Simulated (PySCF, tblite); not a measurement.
**C₄H₁₁F₃GeSi: geometry, infrared bands and NMR shifts**

What infrared bands and NMR shifts should C₄H₁₁F₃GeSi (`C[CH2][Ge@H]([CH2][SiH3])[C](F)(F)F`) show?

The runs use tblite 0.8.0 and PySCF 2.14.0, with density-fitted response routines of our own; the level of theory stands in each step. All values are computed, except where a source is named. Atoms count from 0, in the outputs and in this text.

**1. The molecule as given**

20 atoms, charge 0, multiplicity 1; geometry from: force field or distance geometry start.

Bonds of the start (Å): C0–C1 1.51, C1–Ge2 1.95, Ge2–C3 1.91, C3–Si4 1.85, Ge2–C5 1.93, C5–F6 1.39, C5–F7 1.38, C5–F8 1.38, C0–H9 1.11, C0–H10 1.12, C0–H11 1.12, C1–H12 1.10, C1–H13 1.11, Ge2–H14 1.57, C3–H15 1.10, C3–H16 1.11, Si4–H17 1.49, Si4–H18 1.48, Si4–H19 1.45.

**2. Relaxing the molecule with GFN2-xTB**

Job settings and geometry (Å):

```
{"job": {"kind": "relax", "xc": "GFN2-xTB", "basis": "xTB"}, "charge": 0, "multiplicity": 1}
C     -2.726200    -0.805600    -0.221900
C     -1.344200    -0.853600     0.378000
Ge    -0.198100     0.406100    -0.565600
C      1.434900    -0.345700    -1.207500
Si     2.749800    -0.586200     0.074800
C      0.000700     2.038600     0.444600
F     -0.064800     3.138900    -0.406100
F      1.208400     2.065500     1.106800
F     -0.991100     2.060800     1.406900
H     -3.159400    -1.820200    -0.317900
H     -3.425300    -0.162800     0.377600
H     -2.649800    -0.285800    -1.208500
H     -0.989000    -1.891000     0.257000
H     -1.380300    -0.650600     1.464800
H     -1.026200     0.811400    -1.841300
H      1.860100     0.306700    -1.984000
H      1.210600    -1.341100    -1.648700
H      4.040600    -0.340800    -0.617200
H      2.783600    -2.013200     0.448600
H      2.660500     0.279300     1.237000
```

On the command line:

```sh
$ OMP_NUM_THREADS=1 python probes_run.py task.json out
```

One launch serves the whole session: the jobs run in the order shown.

Standard output:

```text
step      E/eV     max force
  0    -870.56530    1.942
  1    -870.83665    1.060
  2    -870.95976    0.806
  3    -871.01718    0.450
  4    -871.05859    0.421
  5    -871.08086    0.562
  6    -871.10859    0.569
  7    -871.13013    0.374
  8    -871.14790    0.290
  9    -871.16052    0.235
 10    -871.17044    0.271
 11    -871.17814    0.248
 12    -871.18489    0.247
 13    -871.19032    0.137
 14    -871.19442    0.129
 15    -871.19855    0.194
 16    -871.20378    0.289
 17    -871.20962    0.282
 18    -871.21477    0.163
 19    -871.21852    0.132
 20    -871.22162    0.125
 21    -871.22474    0.164
 22    -871.22762    0.121
 23    -871.23018    0.125
 24    -871.23302    0.139
 25    -871.23708    0.212
 26    -871.24284    0.263
 27    -871.24934    0.195
 28    -871.25555    0.204
 29    -871.26195    0.207
 30    -871.26979    0.349
 31    -871.27986    0.424
 32    -871.29107    0.340
 33    -871.29536    0.482
 34    -871.30224    0.323
 35    -871.30962    0.168
 36    -871.31465    0.155
 37    -871.32062    0.163
 38    -871.32484    0.149
 39    -871.32959    0.129
 40    -871.33330    0.125
 41    -871.33641    0.123
 42    -871.33961    0.117
 43    -871.34277    0.139
 44    -871.34754    0.122
 45    -871.35048    0.126
 46    -871.35569    0.134
 47    -871.35914    0.121
 48    -871.36167    0.105
 49    -871.36314    0.133
 50    -871.36476    0.095
 51    -871.36658    0.078
 52    -871.36930    0.095
 53    -871.37053    0.095
 54    -871.37312    0.085
 55    -871.37477    0.074
 56    -871.37620    0.073
 57    -871.37715    0.069
 58    -871.37804    0.070
 59    -871.37897    0.066
 60    -871.38008    0.079
 61    -871.38134    0.090
 62    -871.38253    0.079
 63    -871.38349    0.065
 64    -871.38439    0.084
 65    -871.38530    0.104
 66    -871.38622    0.084
 67    -871.38702    0.054
 68    -871.38768    0.068
 69    -871.38842    0.081
 70    -871.38946    0.092
 71    -871.39071    0.078
 72    -871.39190    0.063
 73    -871.39295    0.082
 74    -871.39403    0.104
 75    -871.39519    0.090
 76    -871.39623    0.076
 77    -871.39702    0.069
 78    -871.39766    0.079
 79    -871.39833    0.086
 80    -871.39899    0.072
 81    -871.39955    0.049
 82    -871.39998    0.048
 83    -871.40028    0.044
 84    -871.40071    0.046
 85    -871.40110    0.045
 86    -871.40150    0.059
 87    -871.40199    0.066
 88    -871.40269    0.076
 89    -871.40347    0.066
 90    -871.40407    0.061
 91    -871.40442    0.041
 92    -871.40473    0.043
 93    -871.40514    0.046
 94    -871.40571    0.055
 95    -871.40629    0.055
 96    -871.40669    0.041
 97    -871.40695    0.035
 98    -871.40721    0.038
 99    -871.40761    0.051
100    -871.40821    0.069
101    -871.40890    0.067
102    -871.40953    0.058
103    -871.41000    0.048
104    -871.41037    0.037
105    -871.41059    0.035
106    -871.41075    0.031
107    -871.41087    0.028
108    -871.41106    0.027
109    -871.41119    0.033
110    -871.41140    0.030
111    -871.41155    0.028
112    -871.41165    0.020
113    -871.41174    0.021
114    -871.41182    0.020
115    -871.41191    0.019
116    -871.41202    0.023
117    -871.41216    0.023
118    -871.41235    0.033
119    -871.41257    0.033
120    -871.41277    0.037
121    -871.41297    0.042
122    -871.41319    0.043
123    -871.41346    0.045
124    -871.41378    0.045
125    -871.41415    0.071
126    -871.41457    0.054
127    -871.41505    0.063
128    -871.41565    0.051
129    -871.41613    0.053
130    -871.41651    0.063
131    -871.41681    0.057
132    -871.41715    0.046
133    -871.41745    0.030
134    -871.41768    0.045
135    -871.41790    0.051
136    -871.41817    0.046
137    -871.41846    0.042
138    -871.41870    0.056
139    -871.41892    0.059
140    -871.41918    0.037
141    -871.41943    0.030
142    -871.41959    0.029
143    -871.41991    0.053
144    -871.42036    0.073
145    -871.42103    0.082
146    -871.42150    0.108
147    -871.42174    0.128
148    -871.42256    0.036
149    -871.42287    0.033
150    -871.42338    0.045
151    -871.42362    0.043
152    -871.42418    0.064
153    -871.42484    0.067
154    -871.42538    0.057
155    -871.42585    0.054
156    -871.42619    0.098
157    -871.42671    0.054
158    -871.42740    0.050
159    -871.42843    0.059
160    -871.42892    0.047
161    -871.42929    0.051
162    -871.42952    0.045
163    -871.42971    0.055
164    -871.42992    0.050
165    -871.43017    0.030
166    -871.43025    0.026
167    -871.43039    0.021
168    -871.43051    0.024
169    -871.43063    0.033
170    -871.43074    0.028
171    -871.43083    0.040
172    -871.43094    0.032
173    -871.43108    0.032
174    -871.43119    0.034
175    -871.43130    0.033
176    -871.43141    0.031
177    -871.43155    0.027
178    -871.43174    0.030
179    -871.43195    0.036
180    -871.43211    0.061
181    -871.43218    0.066
182    -871.43244    0.035
183    -871.43260    0.028
184    -871.43276    0.034
185    -871.43288    0.028
186    -871.43301    0.021
187    -871.43312    0.021
188    -871.43317    0.034
189    -871.43323    0.022
190    -871.43329    0.015
191    -871.43340    0.016
192    -871.43344    0.017
193    -871.43349    0.015
194    -871.43353    0.011
195    -871.43357    0.010
```

Step by step: (not every step is listed)

```
step  energy from step 0 (eV)  largest force (eV/Å)
   0                   0.0000                1.9417
   1                  -0.2713                1.0601
   2                  -0.3945                0.8064
   3                  -0.4519                0.4496
   4                  -0.4933                0.4212
   5                  -0.5156                0.5618
   6                  -0.5433                0.5694
   7                  -0.5648                0.3740
   8                  -0.5826                0.2899
  26                  -0.6775                0.2634
  44                  -0.7822                0.1217
  62                  -0.8172                0.0794
  80                  -0.8337                0.0724
  98                  -0.8419                0.0378
 116                  -0.8467                0.0227
 134                  -0.8524                0.0452
 152                  -0.8589                0.0642
 170                  -0.8654                0.0277
 188                  -0.8679                0.0341
 190                  -0.8680                0.0152
 191                  -0.8681                0.0161
 192                  -0.8681                0.0169
 193                  -0.8682                0.0151
 194                  -0.8682                0.0114
 195                  -0.8683                0.0099
```

Distances of close pairs at the start and the end, largest changes first:

```
   bond  before (Å)  after (Å)  change (Å)
 Ge2–C5       1.930      2.020      +0.090
 Ge2–C3       1.909      1.978      +0.069
 C3–Si4       1.852      1.907      +0.055
Ge2–H14       1.574      1.523      -0.051
  C5–F6       1.392      1.349      -0.044
 C1–Ge2       1.947      1.990      +0.043
  C5–F8       1.382      1.347      -0.035
 C0–H10       1.123      1.088      -0.035
```

The final coordinates are the input of the step that follows.

**3. Infrared spectrum with GFN2-xTB**

Job settings and geometry (Å):

```
{"job": {"kind": "ir", "xc": "GFN2-xTB", "basis": "xTB"}, "charge": 0, "multiplicity": 1}
C     -2.642485    -0.736153     0.338575
C     -1.185781    -1.100839     0.074236
Ge    -0.217851     0.304989    -0.948668
C      1.697234     0.000643    -1.339619
Si     2.672170    -0.708478     0.137946
C     -0.282184     1.963886     0.201925
F      0.637227     2.880351    -0.164302
F     -0.049682     1.702653     1.505250
F     -1.474797     2.588660     0.153433
H     -3.142127    -1.532342     0.887468
H     -2.711885     0.177002     0.926863
H     -3.175897    -0.578405    -0.597690
H     -1.131648    -2.042801    -0.472739
H     -0.660684    -1.248305     1.020005
H     -0.995798     0.748367    -2.180109
H      2.126936     0.955477    -1.641212
H      1.781835    -0.671321    -2.191588
H      4.090283    -0.703485    -0.227845
H      2.220128    -2.086871     0.360592
H      2.439858     0.097652     1.335049
```

Standard output:

```text
mode    cm-1     km/mol
  1      16.4      0.08
  2      35.0      0.60
  3      46.2      0.12
  4      71.8      1.34
  5      92.1      1.63
  6      98.8      0.24
  7     132.4      0.44
  8     151.1      0.47
  9     201.1      0.92
 10     207.1      0.92
 11     242.5      3.86
 12     276.1      7.60
 13     284.9     37.61
 14     451.6      8.62
 15     458.3      2.68
 16     474.9      5.70
 17     495.5     18.52
 18     544.1     10.07
 19     587.0     11.38
 20     621.6     79.10
 21     634.9     15.03
 22     661.6    278.30
 23     691.6    108.05
 24     732.4     81.62
 25     756.0      5.15
 26     773.0    215.81
 27     779.6    176.74
 28     791.7    404.42
 29     966.6     14.65
 30     990.9     19.99
 31    1005.2     58.12
 32    1014.9    146.04
 33    1018.1    208.86
 34    1062.9      7.10
 35    1095.3     59.68
 36    1109.8     97.53
 37    1224.8      3.13
 38    1250.7      6.06
 39    1415.8      1.76
 40    1424.2      1.68
 41    1454.2      0.08
 42    1493.1      3.04
 43    1500.7      4.99
 44    1864.7    448.05
 45    2228.5    266.27
 46    2259.4    308.70
 47    2279.5    253.98
 48    2955.6     29.37
 49    2970.8     12.82
 50    2974.0     31.14
 51    2985.9     21.08
 52    3014.0     30.42
 53    3020.3     41.92
 54    3027.6     19.30
```

Which atoms move in the most intense modes:

```
cm⁻¹  km/mol                                   atoms
 662   278.3                       H14 48 %, C3 22 %
 773   215.8            H17 53 %, H19 30 %, H18 10 %
 792   404.4  H17 33 %, H18 24 %, H19 22 %, Si4 14 %
1018   208.9                        C5 67 %, F8 17 %
1865   448.1                                H14 99 %
2228   266.3                                H18 97 %
2259   308.7                                H17 96 %
2280   254.0                                H19 96 %
```

**4. NMR shieldings: PBE0/pcSseg-1**

Same as in step 3 but for these lines:

```diff
@@ -1,2 +1,2 @@
-{"job": {"kind": "ir", "xc": "GFN2-xTB", "basis": "xTB"}, "charge": 0, "multiplicity": 1}
+{"job": {"kind": "nmr", "xc": "PBE0", "basis": "pcSseg-1"}, "charge": 0, "multiplicity": 1}
 C     -2.642485    -0.736153     0.338575
```

Method: GIAO PBE0/pcSseg-1 NMR shielding, non-relativistic, gas phase.

Standard output:

```text
coarse grid: 77640 points
cycle   1  E = -2823.7606194750  dE =  7.914e-02  |g| = 1.232e+00  |ddm| = 3.951e+00
cycle   2  E = -2823.5765710524  dE =  1.840e-01  |g| = 1.610e+00  |ddm| = 1.460e+00
cycle   3  E = -2823.9469564268  dE = -3.704e-01  |g| = 1.457e-01  |ddm| = 9.373e-01
cycle   4  E = -2823.9498875737  dE = -2.931e-03  |g| = 6.211e-02  |ddm| = 1.068e-01
cycle   5  E = -2823.9503444746  dE = -4.569e-04  |g| = 7.777e-03  |ddm| = 3.479e-02
cycle   6  E = -2823.9503572149  dE = -1.274e-05  |g| = 1.988e-03  |ddm| = 1.028e-02
cycle   7  E = -2823.9503581208  dE = -9.059e-07  |g| = 6.209e-04  |ddm| = 2.274e-03
final grid: 163704 points
cycle   8  E = -2823.9502601752  dE = -1.114e-07  |g| = 8.039e-04  |ddm| = 2.568e-03
cycle   9  E = -2823.9502600779  dE =  9.734e-08  |g| = 1.095e-03  |ddm| = 1.259e-03
cycle  10  E = -2823.9502603038  dE = -2.259e-07  |g| = 6.402e-05  |ddm| = 6.971e-04
cycle  11  E = -2823.9502603045  dE = -6.917e-10  |g| = 1.426e-05  |ddm| = 4.704e-05
converged SCF energy = -2823.9502603045

GIAO shielding tensors (ppm)
atom      isotropic    diamagn.    paramagn.     s11        s22        s33       span
  0 C      175.308     245.928     -70.620    167.560    170.110    188.255     20.694
  1 C      177.104     251.867     -74.763    169.185    174.511    187.617     18.432
  2 Ge    1382.650    2757.817   -1375.167   1311.400   1356.721   1479.830    168.430
  3 C      196.887     255.807     -58.920    186.925    200.138    203.598     16.673
  4 Si     423.996     879.659    -455.663    401.637    409.622    460.728     59.092
  5 C       45.170     250.971    -205.801     38.318     39.933     57.258     18.939
  6 F      243.094     475.224    -232.130    145.365    253.355    330.561    185.196
  7 F      240.563     478.507    -237.944    140.341    253.828    327.519    187.178
  8 F      233.262     475.196    -241.934    133.909    241.002    324.877    190.967
  9 H       30.191      27.684       2.507     24.684     27.073     38.817     14.133
 10 H       30.324      30.203       0.121     24.358     30.897     35.718     11.360
 11 H       30.569      29.109       1.460     25.683     28.747     37.277     11.594
 12 H       30.670      32.203      -1.533     24.504     29.753     37.754     13.250
 13 H       30.295      33.689      -3.395     25.011     30.021     35.852     10.841
 14 H       27.016      30.234      -3.218     21.042     21.895     38.111     17.069
 15 H       31.317      31.043       0.274     25.364     28.979     39.608     14.244
 16 H       31.634      30.983       0.651     25.789     28.476     40.638     14.848
 17 H       27.521      28.339      -0.818     23.567     24.785     34.210     10.642
 18 H       27.772      29.883      -2.111     23.752     26.762     32.803      9.051
 19 H       27.593      30.023      -2.430     23.150     27.995     31.635      8.485
```

Run time: 2.1 min. Hardware: 1 thread of Arm Neoverse N1, shared host; peak memory 1.1 GiB.

Shifts follow as δ = σ(reference) − σ, with reference shieldings (ppm) from runs at the same level and on the same kind of geometry: ¹H TMS 31.72, ¹³C TMS 186.9, ²⁹Si TMS 349.2, ¹⁹F CFCl3 170.9, ⁷³Ge GeMe4 1331. The references are single molecules in the gas phase, so shifts against H2O, NH3, PH3, H3PO4 or CFCl3 are not on the usual liquid scales and can be off by tens of ppm. Atoms listed in one row are averaged.

```
        atoms                                 environment  σ (ppm)  δ (ppm)
           C5                                  CF3 carbon     45.2    141.8
           C0                               methyl carbon    175.3     11.6
           C1                        sp3 CH2 bonded to Ge    177.1      9.8
           C3                 sp3 CH2 bonded to Ge and Si    196.9    -10.0
          H14       hydrogen on a germanium bonded to 3 C    27.02     4.70
H17, H18, H19           hydrogen on a silicon bonded to C    27.63     4.09
          H13         hydrogen on an sp3 CH2 bonded to Ge    30.29     1.42
 H9, H10, H11                 hydrogen on a methyl carbon    30.36     1.36
          H12         hydrogen on an sp3 CH2 bonded to Ge    30.67     1.05
          H15  hydrogen on an sp3 CH2 bonded to Ge and Si    31.32     0.40
          H16  hydrogen on an sp3 CH2 bonded to Ge and Si    31.63     0.08
          Ge2                  germanium bonded to 3 C, H     1383      -52
          Si4                    silicon bonded to C, 3 H    424.0    -74.8
   F6, F7, F8                     fluorine of a CF3 group    239.0    -68.0
```

Charges from the same density, by scheme (e):

```
     atoms  Mulliken    IAO  Hirshfeld  ESP fit
        C0     -0.27  -0.41      -0.12    -0.37
        C1     -0.53  -0.49      -0.14     0.06
       Ge2      0.53   0.74       0.36     0.31
        C3     -0.78  -0.78      -0.24    -0.57
       Si4      0.50   0.60       0.31     0.50
        C5      0.55   0.57       0.17     0.42
F6, F7, F8     -0.28  -0.29      -0.11    -0.19
```

Mayer bond orders: C0–C1 1.04, C1–Ge2 0.98, Ge2–C3 1.00, C3–Si4 0.88, Ge2–C5 0.78, C5–F6 0.96, C5–F7 0.94, C5–F8 0.95.

The fields below are evaluated on a grid from the run's orbitals.

Frontier orbitals at PBE0/pcSseg-1, with the share of their density that lies nearest to each atom:

```
orbital  energy (eV)                                     lies on
   HOMO        -8.55                   C1 28 %; Ge2 17 %; H9 9 %
   LUMO         0.41  4 H atoms about 12 % each; Si4 9 %; C3 9 %
```

ELF in a plane through or near 8 of the atoms.

Ten even steps from '0' (0.00) to '9' (1.00):
```
0000000000000000000000000000
0000000000000000000000000000
0000000000001100000000000000
0000000000137600541000000000
0000000000377813885000000000
0000000001586746577200000000
0000000000133493676000000000
0000000000001676100010000000
0000000011001353003995000000
0004986224311222117995000000
0019999211420135436983000000
0039999174120057477266200000
0018999303740068555899820000
0002764499990025520899920000
0000000599990001100177200000
0000000399980000000000000000
0000000013200000000000000000
0000000000000000000000000000
0000000000000000000000000000
0000000000000000000000000000
```
The map spans 13.3 Å across and 10.9 Å up, centred on the molecule. Atoms in the plane (x, y in Å): Si4 (-2.6, -0.8), C5 (0.3, 1.9), F6 (-0.7, 2.9), F8 (1.4, 2.6), H9 (3.3, -1.5), H10 (2.8, 0.2), H17 (-4.1, -0.8), H18 (-2.1, -2.2).

log10 of the density (e/Å³) in the same plane.

Ten even steps from '0' (-4.0) to '9' (1.7):
```
0000000000000000000000000000
0000000000001100000000000000
0000000000234322322000000000
0000000002456544554200000000
0000000003578766776420000000
0000000013578777986420000000
0000001123456797775421000000
0000112233345676554432100000
0012233444445565445554310000
0023445555555555556765321000
0123566666654556666765421000
0124577697654466777775431000
0123566666654467766776431000
0012344567653356655565431000
0011233456543334443444320000
0000112344432223322222100000
0000001223221111110000000000
0000000011110000000000000000
0000000000000000000000000000
0000000000000000000000000000
```
The map spans 13.3 Å across and 10.9 Å up, centred on the molecule. Atoms in the plane (x, y in Å): Si4 (-2.6, -0.8), C5 (0.3, 1.9), F6 (-0.7, 2.9), F8 (1.4, 2.6), H9 (3.3, -1.5), H10 (2.8, 0.2), H17 (-4.1, -0.8), H18 (-2.1, -2.2).

On the surface of density 0.002 e/bohr³ the electrostatic potential runs from -0.77 V near F8 to 1.19 V near H16.

**5. What came out**

| quantity | value |
| --- | --- |
| strongest single infrared mode (GFN2-xTB) | 1865 cm⁻¹, 448 km/mol |
| zero-point energy (GFN2-xTB) | 84.2 kcal/mol |
| ¹³C shifts against TMS (PBE0/pcSseg-1) | 141.8, 11.6, 9.8, -10.0 ppm |
| ¹H shifts against TMS (PBE0/pcSseg-1, means over atoms taken as alike) | 4.70, 4.09, 1.42, 1.36, 1.05, 0.40, 0.08 ppm |
| ⁷³Ge shifts against GeMe4 (PBE0/pcSseg-1) | -52 ppm |
| ²⁹Si shifts against TMS (PBE0/pcSseg-1) | -74.8 ppm |
| ¹⁹F shifts against CFCl3 (PBE0/pcSseg-1, means over atoms taken as alike) | -68.0 ppm |
| surface potential, least and greatest | -0.77 V and 1.19 V |

The optimisation took 195 steps and gained 0.868 eV; among the close pairs (by a distance rule), Ge2–C5 changed most, from 1.930 to 2.020 Å. All 54 modes are real, so the xTB geometry is a minimum. The strongest single mode, at 1865 cm⁻¹, moves mainly H14. Unscaled tight-binding wavenumbers are off by several per cent, some by more. Its intensities can rank the bands wrongly. At PBE0/pcSseg-1: Shielding is most anisotropic at F6, F7, F8 (span 188 ppm, paramagnetic term -237 ppm). Spin-orbit coupling is left out, which matters for shieldings and couplings at and beside the heavy atoms.
